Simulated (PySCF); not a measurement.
# CH₉AsBN: NMR shifts at several levels of theory, part 2 of 2

PySCF 2.14.0. Atoms count from 0.

## 9. NMR shieldings: wB97X-D/pcSseg-2

What the job is given:

```
{"job": {"kind": "nmr", "xc": "wB97X-D", "basis": "pcSseg-2", "pop": false}, "charge": 0, "multiplicity": 1}
C     -1.118454     1.303001     0.766867
B     -1.331713    -0.255550     0.734073
N     -1.096971    -1.013666    -0.412897
As     2.205231    -0.346925    -1.185181
H     -0.780455     1.737103    -0.187465
H     -2.053025     1.808791     1.063167
H     -0.381058     1.566201     1.544712
H     -1.707065    -0.853437     1.723191
H     -0.789075    -0.615726    -1.292527
H     -1.224003    -2.016368    -0.448263
H      1.950666     0.808160    -0.226384
H      2.444014    -1.327673    -0.045544
H      3.689040    -0.012754    -1.304712
```

Level: GIAO wB97X-D/pcSseg-2 NMR shielding, non-relativistic, gas phase.

Log:

```text
coarse grid: 45064 points
cycle   1  E = -2359.1030390271  dE = -9.575e-01  |g| = 9.161e-01  |ddm| = 2.212e+00
cycle   2  E = -2359.1193946870  dE = -1.636e-02  |g| = 7.325e-01  |ddm| = 4.343e-01
cycle   3  E = -2359.1566213720  dE = -3.723e-02  |g| = 1.037e-01  |ddm| = 2.090e-01
cycle   4  E = -2359.1575403597  dE = -9.190e-04  |g| = 2.009e-02  |ddm| = 4.268e-02
cycle   5  E = -2359.1576335037  dE = -9.314e-05  |g| = 5.174e-03  |ddm| = 1.556e-02
cycle   6  E = -2359.1576435194  dE = -1.002e-05  |g| = 1.408e-03  |ddm| = 6.843e-03
cycle   7  E = -2359.1576440559  dE = -5.365e-07  |g| = 4.753e-04  |ddm| = 1.718e-03
final grid: 94832 points
cycle   8  E = -2359.1576504699  dE = -2.577e-06  |g| = 9.128e-04  |ddm| = 3.222e-03
cycle   9  E = -2359.1576505011  dE = -3.119e-08  |g| = 8.825e-04  |ddm| = 7.388e-04
cycle  10  E = -2359.1576505900  dE = -8.898e-08  |g| = 7.084e-05  |ddm| = 2.941e-04
cycle  11  E = -2359.1576505917  dE = -1.636e-09  |g| = 2.018e-05  |ddm| = 1.034e-04
cycle  12  E = -2359.1576505919  dE = -1.905e-10  |g| = 6.062e-06  |ddm| = 3.377e-05
converged SCF energy = -2359.1576505919

GIAO shielding tensors (ppm)
atom      isotropic    diamagn.    paramagn.     s11        s22        s33       span
  0 C      177.579     246.483     -68.903    165.200    179.651    187.888     22.688
  1 B       56.818     193.410    -136.592     10.953     42.484    117.015    106.062
  2 N      147.303     320.687    -173.384     50.158    184.309    207.442    157.284
  3 As    1870.358    2877.568   -1007.210   1792.123   1894.357   1924.595    132.472
  4 H       31.186      32.696      -1.511     27.815     30.765     34.978      7.163
  5 H       30.831      28.351       2.480     27.234     27.862     37.398     10.164
  6 H       30.881      30.989      -0.108     27.143     29.615     35.884      8.740
  7 H       26.408      29.672      -3.264     25.273     26.751     27.200      1.927
  8 H       27.366      33.927      -6.561     23.572     26.216     32.309      8.737
  9 H       27.397      31.606      -4.208     23.086     25.011     34.095     11.009
 10 H       28.952      31.523      -2.571     21.689     25.178     39.988     18.299
 11 H       28.994      30.351      -1.357     22.071     24.885     40.026     17.955
 12 H       28.926      28.471       0.455     22.128     23.143     41.507     19.379
```

It took 70 s on 1 thread of Intel Xeon Platinum 8488C, shared host; peak memory 1.4 GiB.

In short: δ C0 6.8, B1 43.1, N2 112.8, As3 19, H7 4.95, H8 3.99 ppm.

## 10. Shielding tensors: LC-wPBE/pcSseg-2

The job, as its differences from that of step 9:

```diff
@@ -1,2 +1,2 @@
-{"job": {"kind": "nmr", "xc": "wB97X-D", "basis": "pcSseg-2", "pop": false}, "charge": 0, "multiplicity": 1}
+{"job": {"kind": "nmr", "xc": "LC-wPBE", "basis": "pcSseg-2", "pop": false}, "charge": 0, "multiplicity": 1}
 C     -1.118454     1.303001     0.766867
```

With the program's defaults for keys left out, this is: GIAO LC-wPBE/pcSseg-2 NMR shielding, non-relativistic, gas phase.

Log:

```text
coarse grid: 45064 points
cycle   1  E = -2358.6950191325  dE = -9.373e-01  |g| = 1.016e+00  |ddm| = 2.213e+00
cycle   2  E = -2358.7168471107  dE = -2.183e-02  |g| = 8.245e-01  |ddm| = 4.224e-01
cycle   3  E = -2358.7521836660  dE = -3.534e-02  |g| = 1.164e-01  |ddm| = 1.965e-01
cycle   4  E = -2358.7532005632  dE = -1.017e-03  |g| = 1.850e-02  |ddm| = 4.564e-02
cycle   5  E = -2358.7532916501  dE = -9.109e-05  |g| = 7.523e-03  |ddm| = 1.881e-02
cycle   6  E = -2358.7533092549  dE = -1.760e-05  |g| = 1.840e-03  |ddm| = 8.381e-03
cycle   7  E = -2358.7533104411  dE = -1.186e-06  |g| = 6.423e-04  |ddm| = 2.068e-03
final grid: 94832 points
cycle   8  E = -2358.7532743410  dE = -1.671e-07  |g| = 6.179e-04  |ddm| = 1.400e-03
cycle   9  E = -2358.7532743684  dE = -2.740e-08  |g| = 6.132e-04  |ddm| = 5.909e-04
cycle  10  E = -2358.7532744286  dE = -6.018e-08  |g| = 3.777e-05  |ddm| = 2.401e-04
cycle  11  E = -2358.7532744302  dE = -1.613e-09  |g| = 1.632e-05  |ddm| = 1.474e-04
cycle  12  E = -2358.7532744302  dE = -5.730e-11  |g| = 4.829e-06  |ddm| = 2.324e-05
converged SCF energy = -2358.7532744302

GIAO shielding tensors (ppm)
atom      isotropic    diamagn.    paramagn.     s11        s22        s33       span
  0 C      181.046     244.247     -63.201    168.177    184.156    190.806     22.629
  1 B       53.165     192.448    -139.283      4.184     35.332    119.978    115.794
  2 N      151.021     319.717    -168.696     50.496    188.296    214.271    163.774
  3 As    1889.246    2877.059    -987.813   1809.230   1914.961   1943.547    134.316
  4 H       31.081      32.263      -1.182     27.586     30.581     35.076      7.490
  5 H       30.778      28.531       2.247     27.024     27.738     37.573     10.549
  6 H       30.837      30.742       0.095     26.969     29.485     36.057      9.088
  7 H       26.249      29.733      -3.484     25.090     26.601     27.055      1.964
  8 H       27.266      33.649      -6.383     23.419     26.103     32.277      8.858
  9 H       27.313      31.621      -4.308     22.982     24.913     34.045     11.063
 10 H       28.870      31.214      -2.344     21.483     24.983     40.143     18.660
 11 H       28.922      30.108      -1.186     21.883     24.700     40.185     18.301
 12 H       28.866      28.250       0.616     21.972     22.998     41.629     19.657
```

Run time: 98 s. Hardware: 1 thread of Intel Xeon Platinum 8488C, shared host; peak memory 1.2 GiB.

In short: δ C0 7.2, B1 45.8, N2 113.0, As3 18, H7 5.07, H8 4.05 ppm.

## 11. Nuclear shieldings: PBE0/STO-3G

The job, as its differences from that of step 10:

```diff
@@ -1,2 +1,2 @@
-{"job": {"kind": "nmr", "xc": "LC-wPBE", "basis": "pcSseg-2", "pop": false}, "charge": 0, "multiplicity": 1}
+{"job": {"kind": "nmr", "xc": "PBE0", "basis": "STO-3G", "pop": true}, "charge": 0, "multiplicity": 1}
 C     -1.118454     1.303001     0.766867
```

With the program's defaults for keys left out, this is: GIAO PBE0/STO-3G NMR shielding, non-relativistic, gas phase.

Log:

```text
coarse grid: 45064 points
cycle   1  E = -2331.7537969714  dE = -2.742e+00  |g| = 5.494e-01  |ddm| = 3.928e+00
cycle   2  E = -2331.7998773688  dE = -4.608e-02  |g| = 4.495e-01  |ddm| = 1.522e+00
cycle   3  E = -2331.8679848288  dE = -6.811e-02  |g| = 1.011e-01  |ddm| = 7.151e-01
cycle   4  E = -2331.8712753443  dE = -3.291e-03  |g| = 1.201e-02  |ddm| = 1.457e-01
cycle   5  E = -2331.8713259062  dE = -5.056e-05  |g| = 2.470e-03  |ddm| = 1.903e-02
cycle   6  E = -2331.8713278281  dE = -1.922e-06  |g| = 4.424e-04  |ddm| = 3.901e-03
final grid: 94832 points
cycle   7  E = -2331.8713459888  dE = -3.299e-08  |g| = 3.611e-04  |ddm| = 1.189e-03
cycle   8  E = -2331.8713460026  dE = -1.376e-08  |g| = 3.018e-04  |ddm| = 8.945e-04
cycle   9  E = -2331.8713460310  dE = -2.840e-08  |g| = 3.118e-05  |ddm| = 4.065e-04
cycle  10  E = -2331.8713460313  dE = -2.988e-10  |g| = 2.462e-06  |ddm| = 4.033e-05
converged SCF energy = -2331.8713460313

GIAO shielding tensors (ppm)
atom      isotropic    diamagn.    paramagn.     s11        s22        s33       span
  0 C      224.560     245.398     -20.838    217.760    225.887    230.033     12.273
  1 B       87.223     198.134    -110.911     48.105     70.885    142.679     94.574
  2 N      233.932     313.419     -79.487    166.170    253.301    282.324    116.154
  3 As    2464.996    2853.496    -388.500   2453.994   2469.364   2471.631     17.636
  4 H       32.213      32.568      -0.355     28.001     31.011     37.625      9.624
  5 H       32.037      29.078       2.959     27.666     28.320     40.125     12.460
  6 H       32.109      31.430       0.679     27.863     29.695     38.768     10.904
  7 H       28.149      31.638      -3.488     27.099     28.461     28.888      1.788
  8 H       28.450      31.822      -3.372     24.585     26.947     33.816      9.231
  9 H       28.431      30.385      -1.954     23.702     25.864     35.727     12.025
 10 H       31.721      34.376      -2.656     24.402     27.976     42.785     18.383
 11 H       31.802      32.932      -1.130     24.708     27.704     42.994     18.286
 12 H       31.698      30.592       1.106     24.889     26.188     44.017     19.128
```

Wall time 5.4 s (1 thread of Intel Xeon Platinum 8488C, shared host); peak memory 0.49 GiB.

This run: δ C0 10.1, B1 41.5, N2 60.8, As3 -3, H7 4.46, H9 4.17 ppm.

## 12. Shielding tensors: PBE0/6-31G

The job, as its differences from that of step 11:

```diff
@@ -1,2 +1,2 @@
-{"job": {"kind": "nmr", "xc": "PBE0", "basis": "STO-3G", "pop": true}, "charge": 0, "multiplicity": 1}
+{"job": {"kind": "nmr", "xc": "PBE0", "basis": "6-31G", "pop": true}, "charge": 0, "multiplicity": 1}
 C     -1.118454     1.303001     0.766867
```

Method: GIAO PBE0/6-31G NMR shielding, non-relativistic, gas phase.

Log:

```text
coarse grid: 45064 points
cycle   1  E = -2358.1407220480  dE = -8.013e-01  |g| = 4.402e-01  |ddm| = 2.943e+00
cycle   2  E = -2358.1365641083  dE =  4.158e-03  |g| = 4.747e-01  |ddm| = 8.467e-01
cycle   3  E = -2358.1893856448  dE = -5.282e-02  |g| = 5.441e-02  |ddm| = 4.170e-01
cycle   4  E = -2358.1900689250  dE = -6.833e-04  |g| = 1.915e-02  |ddm| = 6.101e-02
cycle   5  E = -2358.1901482358  dE = -7.931e-05  |g| = 3.483e-03  |ddm| = 1.608e-02
cycle   6  E = -2358.1901519101  dE = -3.674e-06  |g| = 9.143e-04  |ddm| = 4.782e-03
final grid: 94832 points
cycle   7  E = -2358.1901641920  dE =  5.411e-11  |g| = 9.589e-04  |ddm| = 1.808e-03
cycle   8  E = -2358.1901641020  dE =  9.000e-08  |g| = 1.138e-03  |ddm| = 1.690e-03
cycle   9  E = -2358.1901643810  dE = -2.790e-07  |g| = 1.452e-04  |ddm| = 9.307e-04
cycle  10  E = -2358.1901643855  dE = -4.462e-09  |g| = 1.074e-05  |ddm| = 1.065e-04
cycle  11  E = -2358.1901643855  dE = -4.047e-11  |g| = 1.889e-06  |ddm| = 1.249e-05
converged SCF energy = -2358.1901643855

GIAO shielding tensors (ppm)
atom      isotropic    diamagn.    paramagn.     s11        s22        s33       span
  0 C      190.662     249.870     -59.208    179.723    192.881    199.382     19.659
  1 B       79.038     192.898    -113.860     38.100     64.411    134.601     96.501
  2 N      165.033     323.198    -158.165     73.391    200.900    220.807    147.416
  3 As    2064.678    2873.594    -808.916   2008.590   2080.270   2105.174     96.583
  4 H       32.218      31.749       0.469     28.625     31.756     36.274      7.648
  5 H       31.785      29.397       2.388     28.173     28.674     38.508     10.334
  6 H       31.813      30.611       1.202     28.142     30.421     36.875      8.733
  7 H       26.896      29.797      -2.901     25.893     27.106     27.689      1.796
  8 H       28.858      31.870      -3.012     24.702     27.781     34.091      9.389
  9 H       28.733      30.556      -1.823     24.294     26.179     35.727     11.433
 10 H       29.933      31.207      -1.274     22.440     26.235     41.125     18.685
 11 H       29.987      30.345      -0.358     22.846     25.979     41.136     18.290
 12 H       29.915      29.390       0.526     23.059     24.237     42.451     19.392
```

Wall time 11 s (1 thread of Intel Xeon Platinum 8488C, shared host); peak memory 0.49 GiB.

Key values: δ C0 8.9, B1 34.1, N2 95.7, As3 11, H7 5.72, H9 3.88 ppm.

## 13. Comparing the runs: NMR shifts

Shifts (ppm) of some atoms, chosen among heavy atoms and hydrogens apart, with basis size and wall time:

```
               run    C0   H12   H10   H11    B1     N2  As3  functions   time
     PBE0/pcSseg-2   7.4  2.43  2.41  2.37  43.7  118.0   20        297   49 s
 mPW1PW91/pcSseg-2   7.4  2.43  2.42  2.37  43.7  116.8   20        297   50 s
     WP04/pcSseg-2   6.7  2.14  2.12  2.08  44.3  102.3   17        297   55 s
    B97-2/pcSseg-2   7.1  2.43  2.42  2.37  42.2  112.5   20        297   51 s
BHandHLYP/pcSseg-2   7.1  2.44  2.41  2.38  45.3  110.5   21        297   51 s
CAM-B3LYP/pcSseg-2   7.1  2.43  2.40  2.36  45.6  117.4   21        297   79 s
  wB97X-D/pcSseg-2   6.8  2.43  2.40  2.36  43.1  112.8   19        297   70 s
  LC-wPBE/pcSseg-2   7.2  2.45  2.45  2.39  45.8  113.0   18        297   98 s
       PBE0/STO-3G  10.1  0.91  0.88  0.80  41.5   60.8   -3         42  5.4 s
        PBE0/6-31G   8.9  2.70  2.68  2.63  34.1   95.7   11         72   11 s
```

## 14. Summary of results

This closing draws on all 2 parts.

| quantity | value |
| --- | --- |
| point group | C1 |
| rotational constants (main isotopes) | 7.60, 1.25, 1.12 GHz |
| 13C shifts against TMS (PBE0/pcSseg-2) | 7.4 ppm |
| 1H shifts against TMS (PBE0/pcSseg-2) | 5.03, 4.09, 4.06, 2.43, 2.41, 2.37, 0.54, 0.49, 0.17 ppm |
| 11B shifts against BF3·OEt2 (PBE0/pcSseg-2) | 43.7 ppm |
| 15N shifts against NH3 (PBE0/pcSseg-2) | 118.0 ppm |
| 75As shifts against AsH3 (PBE0/pcSseg-2) | 20 ppm |
| range of the shift of N2 | 60.8 to 118.0 ppm |
| property runs in this session | 10, of which 0 failed and 1 gave unsound results |

Single values in the summary come from the first run of each kind that ended normally (PBE0/pcSseg-2), which need not be the best level. No frequency check was run at this level, so the end point may be a saddle. The structure rearranged or came apart on optimisation; the results belong to the end geometry, not to the formula as drawn. Shifts at one fixed geometry are not the observed spectrum, which averages over the motion. At PBE0/pcSseg-2: Shielding is most anisotropic at N2 (span 163 ppm, paramagnetic term -177 ppm). In ppm, N2 moves most: its shift spreads over 57.2 ppm, from 60.8 (PBE0/STO-3G) to 118.0 (PBE0/pcSseg-2). A minimal basis is unusable for shieldings, so that end is no result. Spin-orbit coupling is left out, which matters for shieldings and couplings at and beside the heavy atoms.
